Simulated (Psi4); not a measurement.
# AgH (SMILES [AgH]): wB97M-V/def2-TZVPP (core potential)

What is the vertical ionisation energy of AgH at wB97M-V/def2-TZVPP (core potential)? 

The calculation is run with Psi4 1.11.

1 further run of the same task is left out (set aside as unsound or not needed).

### 1 The molecule

The species is AgH (2 atoms), meant as a singlet with charge 0. SMILES: `[AgH]`. The bond length is the measured one.

Bond lengths: Ag1–H2 1.618 Å.

### 2 A single-point energy at wB97M-V/def2-TZVPP (core potential)

The input, agh.xyz:

```xyz
2
AgH
Ag     0.000000     0.000000     0.000000
H      0.000000     0.000000     1.618100
```

The input, agh.py:

```python
import psi4

psi4.set_memory('1600 MB')
psi4.set_num_threads(1)
psi4.set_output_file('agh.out', False)

with open('agh.xyz') as f:
    atoms = ''.join(f.readlines()[2:])
mol = psi4.geometry('0 1\n' + atoms + 'symmetry c1')

options = {'basis': 'def2-TZVPP', 'puream': True, 'e_convergence': 1e-09, 'd_convergence': 1e-08, 'scf_type': 'pk', 'dft_radial_points': 99, 'dft_spherical_points': 590}
psi4.set_options(options)

e_tot = psi4.energy('wb97m-v')
print(f'wb97m-v energy: {e_tot:.10f} Eh')
for k, v in sorted(psi4.core.scalar_variables().items()):
    print(f'{k:45s} {v:18.10f}')
```

Launch:

```
$ python agh.py
```

agh.out:

```text
[...]
    !!!  WARNING: ECP capability is in beta. Please check occupations closely.  !!!
[...]
  Running in c1 symmetry.
[...]
  Nuclear repulsion =    6.213687042043137
[...]
  Multiplicity = 1
[...]
  Nalpha       = 10
  Nbeta        = 10
[...]
    Number of basis functions: 70
[...]
   @RKS iter   1:  -147.43384014430453   -3.11895e-01   3.68994e-03 ADIIS/DIIS
[...]
   @RKS iter  12:  -147.48458311496694   -3.41061e-13   3.35472e-09 DIIS
[...]
    Orbital Energies [Eh]
    ---------------------
    Doubly Occupied:
       1A     -3.878320     2A     -2.469211     3A     -2.461987
       4A     -2.461987     5A     -0.486584     6A     -0.447142
       7A     -0.447142     8A     -0.439545     9A     -0.439545
      10A     -0.328353
[...]
  @RKS Final Energy:  -147.48458311496694
   => Energetics <=
    Nuclear Repulsion Energy =              6.2136870420431372
    One-Electron Energy =                -273.9299229443432750
    Two-Electron Energy =                 129.9354804007036819
    DFT Exchange-Correlation Energy =      -9.7825804827777514
    Empirical Dispersion Energy =           0.0000000000000000
    VV10 Nonlocal Energy =                  0.0787528694072393
    Total Energy =                       -147.4845831149669380
[...]
 Multipole Moments:
 ------------------------------------------------------------------------------------
     Multipole            Electronic (a.u.)      Nuclear  (a.u.)        Total (a.u.)
 ------------------------------------------------------------------------------------
 L = 1.  Multiply by 2.5417464519 to convert [e a0] to [Debye]
 Dipole X            :         -0.0000000            0.0000000           -0.0000000
 Dipole Y            :         -0.0000000            0.0000000           -0.0000000
 Dipole Z            :         -3.7520772            2.4866214           -1.2654557
 Magnitude           :                                                    1.2654557
[...]
```

The script printed:

```text
wb97m-v energy: -147.4845831150 Eh
CURRENT ENERGY                                   -147.4845831150
CURRENT REFERENCE ENERGY                         -147.4845831150
DD SOLVATION ENERGY                                 0.0000000000
DFT FUNCTIONAL TOTAL ENERGY                      -147.4845831150
DFT TOTAL ENERGY                                 -147.4845831150
DFT VV10 ENERGY                                     0.0787528694
DFT XC ENERGY                                      -9.7825804828
GRID ELECTRONS ALPHA                                9.9999999910
GRID ELECTRONS BETA                                 9.9999999910
GRID ELECTRONS TOTAL                               19.9999999820
NUCLEAR REPULSION ENERGY                            6.2136870420
ONE-ELECTRON ENERGY                              -273.9299229443
PCM POLARIZATION ENERGY                             0.0000000000
PE ENERGY                                           0.0000000000
SCF ITERATION ENERGY                             -147.4845831150
SCF ITERATIONS                                     12.0000000000
SCF TOTAL ENERGY                                 -147.4845831150
TWO-ELECTRON ENERGY                               129.9354804007
XC GRID RADIAL POINTS                              99.0000000000
XC GRID SPHERICAL POINTS                          590.0000000000
XC GRID TOTAL POINTS                           110095.0000000000
```

It took 12 s on 1 thread of AMD EPYC 9R45 (Zen 5), shared host; peak memory 0.81 GiB.

### 3 The doublet cation at the same level

The input, input.json:

```json
{
  "schema_name": "qcschema_input",
  "schema_version": 1,
  "molecule": {
    "schema_name": "qcschema_molecule",
    "schema_version": 2,
    "symbols": ["Ag", "H"],
    "geometry": [0.0, 0.0, 0.0, 0.0, 0.0, 3.05776584],
    "molecular_charge": 1,
    "molecular_multiplicity": 2,
    "fix_symmetry": "c1"
  },
  "driver": "energy",
  "model": {
    "method": "wb97m-v",
    "basis": "def2-TZVPP"
  },
  "keywords": {
    "reference": "uks",
    "puream": true,
    "e_convergence": 1e-09,
    "d_convergence": 1e-08,
    "scf_type": "pk",
    "dft_radial_points": 99,
    "dft_spherical_points": 590,
    "maxiter": 100
  }
}
```

Launch:

```
$ psi4 --qcschema input.json -n 1 --memory 1600MB
```

stdout:

```text
[...]
    !!!  WARNING: ECP capability is in beta. Please check occupations closely.  !!!
[...]
  Running in c1 symmetry.
[...]
  Nuclear repulsion =    6.213687049365428
[...]
  Multiplicity = 2
[...]
  Nalpha       = 10
  Nbeta        = 9
[...]
    Number of basis functions: 70
[...]
   @UKS iter   1:  -147.12224285093842   -1.34107e-03   2.94004e-03 DIIS/ADIIS
[...]
   @UKS iter  13:  -147.14417354426283   -1.59162e-12   5.20766e-09 DIIS
[...]
   @S^2 Observed:                7.561787998E-01
[...]
    Orbital Energies [Eh]
    ---------------------
    Alpha Occupied:
       1A     -4.204027     2A     -2.801798     3A     -2.785336
       4A     -2.785336     5A     -0.828107     6A     -0.768488
       7A     -0.768488     8A     -0.759860     9A     -0.759860
      10A     -0.653872
    Alpha Virtual:
      11A     -0.249519    12A     -0.159952    13A     -0.159952
      14A     -0.074024    15A     -0.047488    16A      0.045187
      17A      0.045187    18A      0.048466    19A      0.212339
      20A      0.212339    21A      0.240886    22A      0.245583
      23A      0.245583    24A      0.364315    25A      0.581296
[...]
  @UKS Final Energy:  -147.14417354426283
   => Energetics <=
    Nuclear Repulsion Energy =              6.2136870493654284
    One-Electron Energy =                -267.5457763342423618
    Two-Electron Energy =                 123.7931499973933995
    DFT Exchange-Correlation Energy =      -9.6814759492543576
    Empirical Dispersion Energy =           0.0000000000000000
    VV10 Nonlocal Energy =                  0.0762416924750311
    Total Energy =                       -147.1441735442628271
[...]
 Multipole Moments:
 ------------------------------------------------------------------------------------
     Multipole            Electronic (a.u.)      Nuclear  (a.u.)        Total (a.u.)
 ------------------------------------------------------------------------------------
 L = 1.  Multiply by 2.5417464519 to convert [e a0] to [Debye]
 Dipole X            :         -0.0000000            0.0000000           -0.0000000
 Dipole Y            :         -0.0000000            0.0000000           -0.0000000
 Dipole Z            :         -2.5936342            2.4866214           -0.1070128
 Magnitude           :                                                    0.1070128
[...]
```

The result, in JSON:

```text
{
 "driver": "energy",
 "model": {
  "method": "wb97m-v",
  "basis": "def2-TZVPP"
 },
 "success": true,
 "return_result": -147.14417354426283,
 "properties": {
  "calcinfo_nbasis": 70,
  "calcinfo_nmo": 70,
  "calcinfo_nalpha": 10,
  "calcinfo_nbeta": 9,
  "calcinfo_natom": 2,
  "nuclear_repulsion_energy": 6.213687049365428,
  "return_energy": -147.14417354426283,
  "scf_one_electron_energy": -267.54577633424236,
  "scf_two_electron_energy": 123.7931499973934,
  "scf_vv10_energy": 0.07624169247503107,
  "scf_xc_energy": -9.681475949254358,
  "scf_dipole_moment": [-1.7733364148825133e-09, -3.3673172992739557e-08, -0.10701280121546475],
  "scf_total_energy": -147.14417354426283,
  "scf_iterations": 13
 }
}
```

Wall time 17 s (1 thread of AMD EPYC 9R45 (Zen 5), shared host); peak memory 0.81 GiB.

### 4 Results

At wB97M-V/def2-TZVPP (core potential):

```
                                          quantity          value
                         singlet AgH: total energy  -147.48458 Eh
                        singlet AgH: dipole moment         3.22 D
                          singlet AgH: HOMO energy       -8.93 eV
                          singlet AgH: LUMO energy       -0.57 eV
                        singlet AgH: HOMO–LUMO gap        8.37 eV
                      doublet cation: total energy  -147.14417 Eh
doublet cation: HOMO energy (highest over α and β)      -17.79 eV
 doublet cation: LUMO energy (lowest over α and β)       -9.73 eV
                              doublet cation: ⟨S²⟩          0.756
vertical ionisation energy (to the doublet cation)       9.263 eV
```

The vertical ionisation energy comes to 9.26 eV (894 kJ/mol). The negative HOMO energy of the first species, 8.93 eV, lies 0.33 eV below that difference.
